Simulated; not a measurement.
# Ti3Cr: a trial structure relaxed

Where does Ti3Cr go from the start given, Cu3Au (L1_2) type (Pm-3m, No. 221)?

Program: an electronic-structure code. Level of theory: DFT PBE, scalar-relativistic, plane waves, PAW. These are calculated values, not measurements.

**1. The structure to begin with**

The structure is cubic, space group Pm-3m (No. 221). Conventional cell: a = 3.781 Å, b = 3.781 Å, c = 3.781 Å, α = 90.00°, β = 90.00°, γ = 90.00°. Ti (site symmetry 4/mmm) is surrounded by 8 Ti at 2.67 Å and 4 Cr at 2.67 Å. Cr (site symmetry m-3m) has 12 Ti at 2.67 Å as nearest neighbours.

Coordinates:

```
Ti Cr
1.0
     3.78117    0.00000    0.00000
     0.00000    3.78117    0.00000
     0.00000    0.00000    3.78117
Ti Cr
3 1
Direct
  0.00000 0.50000 0.50000
  0.50000 0.00000 0.50000
  0.50000 0.50000 0.00000
  0.00000 0.00000 0.00000
```

**2. Probe: one point at the start**

Contents of input.yaml:

```yaml
crystal:
  lattice:
    - [3.7811712667, 0.0, 0.0]
    - [0.0, 3.7811712667, 0.0]
    - [0.0, 0.0, 3.7811712667]
  atoms:
    - { symbol: Ti, position: [0.0, 0.5, 0.5] }
    - { symbol: Ti, position: [0.5, 0.0, 0.5] }
    - { symbol: Ti, position: [0.5, 0.5, 0.0] }
    - { symbol: Cr, position: [0.0, 0.0, 0.0], spin: 3.0 }
basis:
  ecutwfc: 420
kpoints:
  mp_grid: { grid: [6, 6, 6] }
hamiltonian:
  xc: pbe
scf:
  occupations: { method: gaussian, width: 0.1 }
  lower_state_search: "off"
output:
  forces: true
  stress: true
  eigenvalues: true
  populations: true
magnetization:
  spin_polarized: true
```

The run is started by

```
$ dft run input.yaml --threads 1 --pin off --max-ram 2560MiB --backend cpu --events-out ev --progress --plain --runs-dir out
```

The log of the run, shortened:

```text
Warning: RAYON_NUM_THREADS=1 ignored (pool sized by the plan → 1); use --threads N
[...]
Pseudopotentials: kind: paw
Pseudopotential: Ti, paw, valence charge 12, recommended cutoff 420 eV (normal), Ti.paw
Pseudopotential: Cr, paw, valence charge 14, recommended cutoff 420 eV (normal), Cr.paw
Functional definition: PBE
[...]
Crystal: 4 atoms, lattice volume = 54.060 Å³
Basis set: ecut = 420 eV, 1021 PW (Γ), exchange–correlation on 54×54×54 points (8 copies of the dense FFT grid, shifted against one another)
Bands: 32, of which v1, the nominal top of the filled ones, is band 25 counted from 1 (24 counted from 0)
Symmetry: 48 space group operations
Space group: Pm-3m (ITA 221), of the structure as read, at distance tolerance 3.8e-5 Å
Magnetic group: BNS 221.92 (UNI 1594), of the structure as read, at distance tolerance 3.8e-5 Å
k-points: 20 of 216
[...]
Starting moments: Σ|m| = 3 μB on 1 of 4 sites
[...]
SCF iter   1: F=—  HF=-10880.820734 eV  |F-HF|=—  |Δ(HF+E_count)|=         —  Δρ=2.24e-1 (↑2.24e-1 ↓6.39e-2)  dr2=6.31e1  dr2_m=3.53e0  M=0.962 μB ∫|m|=1.078 μB  β_m=0.30  ethr=3.10e-3  ⟨swp⟩=3.7  Hψ=3972  notcnv=0
[...]
spin=Collinear: Kerker preconditioning applied to the charge; magnetization (m = ρ↑ − ρ↓) channel mixes plain (no charge-response kernel on spin).
[...]
spin-set hold released at iteration 6 (the charge has settled, or the pull on large starting moments outlasts its swing): the magnetisation degrees of freedom join the quasi-Newton model from the next iteration; the mixer history was flushed
[...]
SCF iter  20: F=-10875.206216 eV  HF=-10875.206216 eV  |F-HF|=2.69e-9  |Δ(HF+E_count)|=   6.08e-9  Δρ=1.39e-6 (↑7.48e-7 ↓1.39e-6)  dr2=2.94e-9  dr2_m=1.00e-10  M=1.195 μB ∫|m|=1.275 μB  ethr=1.32e-10  ⟨swp⟩=1.7  Hψ=3072  notcnv=0
[...]
SCF converged after 20 iterations
Magnetization: 1.1950 μB (25.5975 up, 24.4025 down)
Absolute magnetization: 1.2851 μB (∫|ρ↑−ρ↓|, with the PAW one-centre terms)
Spin contamination: 0.0679 ħ² per cell (⟨S²⟩ above its minimum at these occupations)
Per-site moments (μB) at R_I (Å): [(0.044151125807788155, 1.1028978854484104), (0.04415112580778822, 1.1028978854484104), (0.04415112580778814, 1.1028978854484104), (0.9165999859595062, 1.1028978854484104)]
Free energy (F): -10875.206216 eV
[...]
E sigma→0 (E₀):  -10875.191930 eV
Entropy (-TS):   -0.028573 eV (-7.143 meV/atom)
Fermi energy:    17.305836 eV
[...]
--- Forces (eV/Å), atoms counted from 1 ---
  atom   1  Ti     0.00000000     0.00000000     0.00000000
  atom   2  Ti     0.00000000    -0.00000000     0.00000000
  atom   3  Ti     0.00000000    -0.00000000     0.00000000
  atom   4  Cr    -0.00000000    -0.00000000    -0.00000000
[...]
--- Stress (GPa, compression-positive) ---
       27.253192      -0.000000       0.000000
       -0.000000      27.253192      -0.000000
        0.000000       0.000000      27.253192
  P = ⅓ Tr σ = 27.2532 GPa (272.532 kbar)
--- Band table (eV; the first three rows and the last of 40) ---
[...]
--- Löwdin populations: 4 sites ---
  site symbol       q [e]    m [muB]
     0     Ti     11.8348     0.0573
     1     Ti     11.8348     0.0573
     2     Ti     11.8348     0.0573
     3     Cr     14.1288     1.0084
  spilling = 0.007337 (of n_electrons = 50.000000)
```

It took 11 s on 1 thread of Arm Neoverse V1, shared host; peak memory 0.36 GiB.

Per atom:

| atom | moment in the atom's sphere (μB) | Löwdin electrons |
| --- | --- | --- |
| Ti1 | 0.04 | 11.83 |
| Ti2 | 0.04 | 11.83 |
| Ti3 | 0.04 | 11.83 |
| Cr4 | 0.92 | 14.13 |

The Löwdin counts miss 0.37 of the 50 electrons, which the atomic orbitals do not span, so they are no charges.

Read-out: pressure 27.3 GPa, largest force 0.00 eV/Å, gap on this mesh none (metal). With stress or forces this large, a rough relaxation on a coarse mesh goes ahead of the careful one.

**3. Coarse relaxation**

Changes to input.yaml since step 2:

```diff
@@ -9,3 +9,3 @@
     - { symbol: Ti, position: [0.5, 0.5, 0.0] }
-    - { symbol: Cr, position: [0.0, 0.0, 0.0], spin: 3.0 }
+    - { symbol: Cr, position: [0.0, 0.0, 0.0], spin: 1.01 }
 basis:
@@ -13,3 +13,3 @@
 kpoints:
-  mp_grid: { grid: [6, 6, 6] }
+  mp_grid: { grid: [4, 4, 4] }
 hamiltonian:
@@ -26 +26,6 @@
   spin_polarized: true
+relax:
+  adjacent_minimum: "off"
+  f_tol: 0.04
+  max_steps: 70
+  cell: { stress_tol: 0.4 }
```

The run is started by

```
$ dft run input.yaml --threads 1 --pin off --max-ram 2560MiB --backend cpu --events-out ev --progress --plain --runs-dir out
```

The log of the run:

```text
Warning: RAYON_NUM_THREADS=1 ignored (pool sized by the plan → 1); use --threads N
Engine: dft, aarch64-unknown-linux-gnu
Pseudopotentials: kind: paw
Pseudopotential: Ti, paw, valence charge 12, recommended cutoff 420 eV (normal), Ti.paw
Pseudopotential: Cr, paw, valence charge 14, recommended cutoff 420 eV (normal), Cr.paw
Functional definition: PBE
  parameter kappa = 0.804
  parameter beta = 0.06672455060314922
  exchange = pbe_x(kappa = kappa, mu = beta*pi^2/3)
  correlation = pbe_c(beta = beta)
Crystal: 4 atoms, lattice volume = 54.060 Å³
Basis set: ecut = 420 eV, 1021 PW (Γ), exchange–correlation on 54×54×54 points (8 copies of the dense FFT grid, shifted against one another)
Bands: 31, of which v1, the nominal top of the filled ones, is band 25 counted from 1 (24 counted from 0)
Symmetry: 48 space group operations
Space group: Pm-3m (ITA 221), of the structure as read, at distance tolerance 3.8e-5 Å
Magnetic group: BNS 221.92 (UNI 1594), of the structure as read, at distance tolerance 3.8e-5 Å
k-points: 10 of 64
Non-local potential: Ti, projectors of the file, l = 0: 3, l = 1: 2, l = 2: 3, l = 3: 1
Non-local potential: Cr, projectors of the file, l = 0: 3, l = 1: 2, l = 2: 3, l = 3: 1
PAW form: soft (Blöchl's): semilocal exchange-correlation on the pseudo side does not see the compensation charge
PAW one-centre angular grid: Ti, 590 points (default); XC on 64 Gauss nodes
PAW one-centre angular grid: Cr, 590 points (default); XC on 64 Gauss nodes
Initial density: superposition of atomic densities (chi_scale 0.1, normalization cell)
Starting moments: Σ|m| = 1.01 μB on 1 of 4 sites
Initial wavefunctions: pseudopotential atomic-orbital guess
Functional: x = pbe(κ = 0.804, μ = 0.2195149727645171), c = pbe(β = 0.06672455060314922)
SCF iter   1: F=—  HF=-10881.585950 eV  |F-HF|=—  |Δ(HF+E_count)|=         —  Δρ=1.85e-1 (↑1.85e-1 ↓1.12e-1)  dr2=6.95e1  dr2_m=7.45e-1  M=0.202 μB ∫|m|=0.323 μB  β_m=0.30  ethr=3.10e-3  ⟨swp⟩=3.8  Hψ=1968  notcnv=0
preconditioner: auto → Kerker (q_TF=auto, 2.693 Å⁻¹)  [metal: Δε(μ)=0.022 eV  Ē_g=3.457 eV  σ=0.100 eV  W_gap=0.12  n_scr=18 (ndim 8)  ℏωp=21.4 eV  f_vac=0.000  D(μ)=4.64/eV (n_scr^D=56)]
spin=Collinear: Kerker preconditioning applied to the charge; magnetization (m = ρ↑ − ρ↓) channel mixes plain (no charge-response kernel on spin).
SCF iter   2: F=—  HF=-10878.065754 eV  |F-HF|=—  |Δ(HF+E_count)|=    3.52e0  Δρ=1.44e-1 (↑1.15e-1 ↓1.44e-1)  dr2=4.68e1  dr2_m=1.43e-1  M=0.238 μB ∫|m|=0.523 μB  β_m=0.30  ethr=3.10e-3  ⟨swp⟩=3.7  Hψ=1827  notcnv=0  defer=18
preconditioner: auto → Resta (q_TF=auto, 2.693 Å⁻¹)  ε∞=42.7  [insulator: Δε(μ)=0.132 eV  Ē_g=3.319 eV  σ=0.100 eV  W_gap=0.57  n_scr=18 (ndim 8)  ℏωp=21.4 eV  f_vac=0.000  D(μ)=2.23/eV (n_scr^D=18)  ε∞_Penn≈42.7]
spin=Collinear: Resta preconditioning applied to the charge; magnetization (m = ρ↑ − ρ↓) channel mixes plain (no charge-response kernel on spin).
SCF iter   3: F=—  HF=-10875.829827 eV  |F-HF|=—  |Δ(HF+E_count)|=    2.24e0  Δρ=5.62e-2 (↑5.62e-2 ↓4.15e-2)  dr2=7.02e0  dr2_m=3.55e-2  M=0.541 μB ∫|m|=0.607 μB  β_m=0.30  ethr=3.10e-3  ⟨swp⟩=3.4  Hψ=1435  notcnv=0  defer=17
SCF iter   4: F=—  HF=-10885.228043 eV  |F-HF|=—  |Δ(HF+E_count)|=    9.40e0  Δρ=2.48e-1 (↑2.16e-1 ↓2.48e-1)  dr2=1.47e2  dr2_m=1.33e-1  M=0.184 μB ∫|m|=0.216 μB  β_m=0.30  ethr=3.10e-3  ⟨swp⟩=3.5  Hψ=1742  notcnv=0  defer=11
SCF iter   5: F=—  HF=-10875.296466 eV  |F-HF|=—  |Δ(HF+E_count)|=    9.93e0  Δρ=1.99e-2 (↑1.74e-2 ↓1.99e-2)  dr2=9.61e-1  dr2_m=3.78e-3  M=0.541 μB ∫|m|=0.589 μB  β_m=1.00  ethr=3.10e-3  ⟨swp⟩=3.5  Hψ=1594  notcnv=0  defer=13
SCF iter   6: F=—  HF=-10875.267753 eV  |F-HF|=—  |Δ(HF+E_count)|=   2.87e-2  Δρ=1.28e-2 (↑4.42e-3 ↓1.28e-2)  dr2=1.66e-1  dr2_m=1.13e-2  M=0.657 μB ∫|m|=0.726 μB  β_m=1.00  ethr=1.92e-3  ⟨swp⟩=2.2  Hψ=858  notcnv=0  defer=7
SCF iter   7: F=—  HF=-10875.265259 eV  |F-HF|=—  |Δ(HF+E_count)|=   2.49e-3  Δρ=8.73e-3 (↑3.16e-3 ↓8.73e-3)  dr2=7.86e-2  dr2_m=4.47e-3  M=0.713 μB ∫|m|=0.809 μB  β_m=1.00  ethr=3.32e-4  ⟨swp⟩=2.0  Hψ=725  notcnv=0  defer=7
SCF iter   8: F=—  HF=-10875.260833 eV  |F-HF|=—  |Δ(HF+E_count)|=   4.43e-3  Δρ=2.71e-3 (↑2.66e-3 ↓2.71e-3)  dr2=1.58e-3  dr2_m=3.37e-3  M=0.746 μB ∫|m|=0.877 μB  β_m=1.00  ethr=1.57e-4  ⟨swp⟩=2.0  Hψ=779  notcnv=0  defer=7
SCF iter   9: F=—  HF=-10875.263418 eV  |F-HF|=—  |Δ(HF+E_count)|=   2.58e-3  Δρ=2.64e-3 (↑7.26e-4 ↓2.64e-3)  dr2=2.48e-3  dr2_m=1.32e-3  M=0.764 μB ∫|m|=0.924 μB  β_m=1.00  ethr=3.15e-6  ⟨swp⟩=2.0  Hψ=776  notcnv=0  defer=7
SCF iter  10: F=—  HF=-10875.266408 eV  |F-HF|=—  |Δ(HF+E_count)|=   2.99e-3  Δρ=2.06e-3 (↑1.07e-3 ↓2.06e-3)  dr2=7.94e-4  dr2_m=1.19e-3  M=0.783 μB ∫|m|=0.968 μB  β_m=0.30  ethr=3.15e-6  ⟨swp⟩=2.0  Hψ=747  notcnv=0  defer=7
Mixer restart at iter 10: flushing history
spin-set hold released at iteration 10 (site moments contracting): the magnetisation degrees of freedom join the quasi-Newton model from the next iteration; the mixer history was flushed
SCF iter  11: F=—  HF=-10875.269518 eV  |F-HF|=—  |Δ(HF+E_count)|=   3.11e-3  Δρ=2.75e-3 (↑2.75e-3 ↓1.75e-3)  dr2=9.22e-4  dr2_m=2.48e-3  M=0.799 μB ∫|m|=0.999 μB  β_m=0.65  ethr=1.59e-6  ⟨swp⟩=1.6  Hψ=692  notcnv=0  defer=7
SCF iter  12: F=—  HF=-10875.273652 eV  |F-HF|=—  |Δ(HF+E_count)|=   4.13e-3  Δρ=4.29e-3 (↑7.00e-4 ↓4.29e-3)  dr2=1.06e-2  dr2_m=2.90e-3  M=0.818 μB ∫|m|=1.045 μB  β_m=0.31  ethr=1.59e-6  ⟨swp⟩=2.0  Hψ=1134  notcnv=0  defer=7
SCF iter  13: F=—  HF=-10875.276323 eV  |F-HF|=—  |Δ(HF+E_count)|=   2.67e-3  Δρ=4.49e-3 (↑4.49e-3 ↓1.79e-3)  dr2=5.93e-3  dr2_m=4.81e-3  M=0.870 μB ∫|m|=1.145 μB  β_m=0.08  ethr=1.59e-6  ⟨swp⟩=2.4  Hψ=982  notcnv=0  defer=7
SCF iter  14: F=—  HF=-10875.276992 eV  |F-HF|=—  |Δ(HF+E_count)|=   6.69e-4  Δρ=2.66e-3 (↑2.66e-3 ↓2.35e-3)  dr2=1.14e-4  dr2_m=3.09e-3  M=0.882 μB ∫|m|=1.180 μB  β_m=0.25  ethr=1.59e-6  ⟨swp⟩=1.8  Hψ=711  notcnv=0  defer=7
SCF iter  15: F=—  HF=-10875.281343 eV  |F-HF|=—  |Δ(HF+E_count)|=   4.35e-3  Δρ=1.67e-3 (↑1.27e-3 ↓1.67e-3)  dr2=1.31e-4  dr2_m=1.07e-3  M=0.962 μB ∫|m|=1.392 μB  β_m=0.53  ethr=2.28e-7  ⟨swp⟩=3.0  Hψ=1283  notcnv=0  defer=7
SCF iter  16: F=—  HF=-10875.283307 eV  |F-HF|=—  |Δ(HF+E_count)|=   1.96e-3  Δρ=1.45e-3 (↑1.45e-3 ↓8.18e-4)  dr2=1.05e-3  dr2_m=5.21e-4  M=1.042 μB ∫|m|=1.705 μB  β_m=0.77  ethr=2.28e-7  ⟨swp⟩=3.2  Hψ=1363  notcnv=0  defer=7
SCF iter  17: F=—  HF=-10875.283540 eV  |F-HF|=—  |Δ(HF+E_count)|=   2.34e-4  Δρ=4.35e-4 (↑4.35e-4 ↓2.93e-4)  dr2=2.11e-4  dr2_m=3.74e-5  M=1.027 μB ∫|m|=1.652 μB  β_m=0.88  ethr=2.28e-7  ⟨swp⟩=2.2  Hψ=832  notcnv=0  defer=7
SCF iter  18: F=—  HF=-10875.283557 eV  |F-HF|=—  |Δ(HF+E_count)|=   1.72e-5  Δρ=1.77e-4 (↑1.77e-4 ↓1.22e-4)  dr2=1.44e-5  dr2_m=9.26e-6  M=1.026 μB ∫|m|=1.665 μB  β_m=0.93  ethr=2.28e-7  ⟨swp⟩=1.8  Hψ=712  notcnv=0  defer=7
SCF iter  19: F=—  HF=-10875.283559 eV  |F-HF|=—  |Δ(HF+E_count)|=   1.41e-6  Δρ=1.25e-4 (↑1.25e-4 ↓3.99e-5)  dr2=1.73e-5  dr2_m=1.71e-6  M=1.025 μB ∫|m|=1.662 μB  β_m=0.96  ethr=2.87e-8  ⟨swp⟩=2.0  Hψ=756  notcnv=0  defer=12
SCF iter  20: F=—  HF=-10875.283559 eV  |F-HF|=—  |Δ(HF+E_count)|=   5.15e-8  Δρ=2.90e-5 (↑2.90e-5 ↓8.09e-6)  dr2=8.86e-7  dr2_m=9.26e-8  M=1.024 μB ∫|m|=1.660 μB  β_m=0.91  ethr=2.87e-8  ⟨swp⟩=1.5  Hψ=667  notcnv=0  defer=12
iter 21 did not close the SCF: its close was put off until two iterations running show no level that it waits for move by more than its bar (scf_convergence_deferred on its scf_iter line)
SCF iter  21: F=-10875.283559 eV  HF=-10875.283559 eV  |F-HF|=5.06e-9  |Δ(HF+E_count)|=   4.63e-9  Δρ=2.16e-6 (↑9.86e-7 ↓2.16e-6)  dr2=5.87e-9  dr2_m=4.10e-10  M=1.024 μB ∫|m|=1.659 μB  β_m=0.90  ethr=2.00e-10  ⟨swp⟩=4.0  Hψ=2108  notcnv=0
iter 22 did not close the SCF: its close was put off until two iterations running show no level that it waits for move by more than its bar (scf_convergence_deferred on its scf_iter line)
SCF iter  22: F=-10875.283559 eV  HF=-10875.283559 eV  |F-HF|=1.48e-9  |Δ(HF+E_count)|=  5.11e-10  Δρ=1.89e-6 (↑1.89e-6 ↓7.33e-7)  dr2=1.79e-9  dr2_m=7.51e-10  M=1.024 μB ∫|m|=1.659 μB  β_m=0.95  ethr=1.17e-11  ⟨swp⟩=1.0  Hψ=1489  notcnv=0
SCF iter  23: F=-10875.283559 eV  HF=-10875.283559 eV  |F-HF|=4.37e-11  |Δ(HF+E_count)|=  4.91e-10  Δρ=1.86e-7 (↑8.71e-8 ↓1.86e-7)  dr2=5.07e-11  dr2_m=2.34e-12  M=1.024 μB ∫|m|=1.659 μB  ethr=3.57e-12  ⟨swp⟩=1.0  Hψ=1483  notcnv=0
the search or the solves at the SCF's close seem to have found levels that the self-consistency loop had missed (the run counts 3). By its estimate they hold under 1e-12 electrons; where the run keeps them, the occupations were computed again with them
SCF 1 converged in 23 iterations: F = -10875.283559 eV  dr2 = 5.07e-11
relax step   1: F+E_penalty+E_count = -10875.28355891 eV  Δ(F+E_penalty+E_count) = +0.000e0 eV  max|allowed force component| = 2.899e-29 eV/Å  Δτ_max = 0.0000 Å  P = +27.271 GPa  Ω = 54.060 Å³  (23 SCF iters, dr2 threshold 1.00e-7 eV, accepted)
[... 26 lines left out ...]
relax step   2: F+E_penalty+E_count = -10876.01335525 eV  Δ(F+E_penalty+E_count) = -7.298e-1 eV  max|allowed force component| = 5.851e-30 eV/Å  Δτ_max = 0.0000 Å  P = +3.596 GPa  Ω = 62.358 Å³  energy of the carried Pulay correction = -1.936e-3 eV  (17 SCF iters, dr2 threshold 4.00e-7 eV, accepted)
[... 19 lines left out ...]
relax step   3: F+E_penalty+E_count = -10876.03351230 eV  Δ(F+E_penalty+E_count) = -2.016e-2 eV  max|allowed force component| = 1.617e-29 eV/Å  Δτ_max = 0.0000 Å  P = +0.882 GPa  Ω = 63.845 Å³  energy of the carried Pulay correction = -2.254e-3 eV  (11 SCF iters, dr2 threshold 4.00e-7 eV, accepted)
[... 16 lines left out ...]
relax step   4: F+E_penalty+E_count = -10876.03484712 eV  Δ(F+E_penalty+E_count) = -1.335e-3 eV  max|allowed force component| = 6.705e-30 eV/Å  Δτ_max = 0.0000 Å  P = -0.012 GPa  Ω = 64.382 Å³  energy of the carried Pulay correction = -2.367e-3 eV  (10 SCF iters, dr2 threshold 4.00e-7 eV, accepted)
[... 14 lines left out ...]
relax step   5: F+E_penalty+E_count = -10876.04408868 eV  Δ(F+E_penalty+E_count) = -9.242e-3 eV  max|allowed force component| = 5.966e-30 eV/Å  Δτ_max = 0.0000 Å  P = +0.391 GPa  Ω = 64.382 Å³  stress off target by 3.91e-1 GPa  SCF on the basis re-selected at this cell (its energy is not comparable with the rows above)  (9 SCF iters)
basis re-selected at this cell: Δ(F+E_penalty+E_count) = -9.242e-3 eV, ΔP = +0.403 GPa vs the last step (what re-selecting the basis moved, of the pressure what is left beyond the Pulay correction that the steps carried, after the strain that the cell walked since its last selection, with what the two solves' SCF thresholds leave and, on support functions, any second-order correction that the steps lacked; it is no measure of the basis error at this ecutwfc). This SCF's stress stands 3.91e-1 GPa from its target on what of the cell is left free (relax.cell.stress_tol is 4.00e-1 GPa) and its largest allowed force component is 5.97e-30 eV/Å (relax.f_tol is 4.00e-2 eV/Å): within both
SCF converged after 9 iterations
Magnetization: 1.4117 μB (25.7059 up, 24.2941 down)
Absolute magnetization: 3.0763 μB (∫|ρ↑−ρ↓|, with the PAW one-centre terms)
Spin contamination: 0.6516 ħ² per cell (⟨S²⟩ above its minimum at these occupations)
Per-site moments (μB) at R_I (Å): [(-0.21092072605408418, 1.1690424370895571), (-0.2109207260540841, 1.1690424370895571), (-0.21092072605408438, 1.1690424370895571), (2.092859762904356, 1.1690424370895571)]
Free energy (F): -10876.044089 eV
Harris-Foulkes:  -10876.044089 eV  (|F-HF|=7.82e-11)
Internal energy: -10876.012319 eV  (E = F + TS)
E sigma→0 (E₀):  -10876.028204 eV
Entropy (-TS):   -0.031770 eV (-7.942 meV/atom)
Fermi energy:    14.186725 eV
--- Per-component energies (eV) ---
  E_band       = -649.563943
  E_kinetic    = 1160.438099
  E_local      = -3803.861361  (includes V_loc(G=0)·N_el)
  E_nonlocal   = 104.737571
  E_hartree    = 1593.475163
  E_xc         = -431.749829
  E_vxc        = -543.500458  (∫ρ·V_xc dr)
  E_paw        = -4339.277825  (= ΣΔE_a)
  E_vpaw       = -754.329455  (= ΣTr[D̂ρ^β])
  E_aug_tail   = 0.000736  (compensation charges beyond the density's cutoff)
  E_ewald      = -5159.774872
  E_smearing   = -0.031770  (= −TS)
  E_closure    = 0.000000  (closes the sum)
  Σ components = -10876.044089   (vs F -10876.044089, Δ=0.00e0)
--- Forces (eV/Å), atoms counted from 1 ---
  atom   1  Ti     0.00000000    -0.00000000    -0.00000000
  atom   2  Ti    -0.00000000    -0.00000000     0.00000000
  atom   3  Ti    -0.00000000    -0.00000000    -0.00000000
  atom   4  Cr    -0.00000000     0.00000000     0.00000000
  max |Σ_I F_I| component: 9.80e-30 eV/Å
--- Stress (GPa, compression-positive) ---
        0.390947       0.000000       0.000000
        0.000000       0.390947       0.000000
        0.000000       0.000000       0.390947
  P = ⅓ Tr σ = 0.3909 GPa (3.909 kbar)
--- Band table (eV; the first three rows and the last of 20) ---
  k-point 0 ↑: bands = ["-58.0270", "-42.3752", "-42.2111", "-42.2111", "-29.3722", "-29.3722", "-29.3722", "-18.8437", "-18.8437", "-18.8437", "-18.4878", "-18.4878", "-18.4878", "-18.2893", "-18.2893", "-18.2893", "7.7655", "11.1172", "11.1172", "11.2083", "11.8813", "11.8813", "11.8813", "14.4524", "14.4524", "14.4524", "15.6278", "15.6278", "17.0524", "17.0524", "17.0524"]
[... 3 lines left out ...]
--- Relaxed structure (4 steps of the walk, 4 accepted, 1 SCFs on fresh bases) ---
  F+E_penalty+E_count = -10876.04408868 eV   max|allowed force component| = 5.966e-30 eV/Å   (the final SCF, on the basis selected at the relaxed cell)
  cell:  # Å, volume = 64.3819 Å³
    - [4.007941017022418, 6.98149604840373e-34, 1.9580287767936897e-33]
    - [-5.858036914177842e-34, 4.007941017022418, 1.2839532962581572e-34]
    - [2.4716100952969528e-33, 1.2839532962581572e-34, 4.007941017022418]
  atoms:
    - { symbol: Ti, position: [-2.1222810435178585e-36, 0.5, 0.5] }
    - { symbol: Ti, position: [0.5, 1.273368626111164e-35, 0.5] }
    - { symbol: Ti, position: [0.5, 0.5, -1.0611405217589507e-36] }
    - { symbol: Cr, position: [-2.33450914787041e-35, 6.366843130554565e-36, -1.0611405217592097e-36] }
--- Löwdin populations: 4 sites ---
  site symbol       q [e]    m [muB]
     0     Ti     11.8142    -0.2796
     1     Ti     11.8142    -0.2796
     2     Ti     11.8142    -0.2796
     3     Cr     14.0558     2.2923
  spilling = 0.010034 (of n_electrons = 50.000000)
```

Wall time 24 s (1 thread of Arm Neoverse V1, shared host); peak memory 0.34 GiB.

Relaxation path:

```csv
step,E - E(step 1) (eV/cell),largest force component (eV/Å),pressure (GPa),volume (Å³)
1,0.0000,0.0000,27.27,54.06
2,-0.7298,0.0000,3.60,62.36
3,-0.7500,0.0000,0.88,63.85
4,-0.7513,0.0000,-0.01,64.38
5,-0.7605,0.0000,0.39,64.38
```

Step 1 is the start. Step 5 repeats the geometry before it on a plane-wave basis chosen anew for that cell, so its energy need not be comparable with the rows above.

|  | before | after | change |
| --- | --- | --- | --- |
| a (Å) | 3.781 | 4.008 | +6.0 % |
| b (Å) | 3.781 | 4.008 | +6.0 % |
| c (Å) | 3.781 | 4.008 | +6.0 % |
| volume (Å³/atom) | 13.52 | 16.10 | +19.1 % |
| shortest distance (Å) | 2.674 | 2.834 | +6.0 % |
| space group (0.01 Å) | Pm-3m | Pm-3m | same |

The run keeps the 48 symmetry operations of the start, so it could not have lowered the symmetry.

Per atom:

| atom | moment in the atom's sphere (μB) | Löwdin electrons |
| --- | --- | --- |
| Ti1 | -0.21 | 11.81 |
| Ti2 | -0.21 | 11.81 |
| Ti3 | -0.21 | 11.81 |
| Cr4 | 2.09 | 14.06 |

The Löwdin counts miss 0.50 of the 50 electrons, which the atomic orbitals do not span, so they are no charges.

(Part 1 of 2 ends here.)
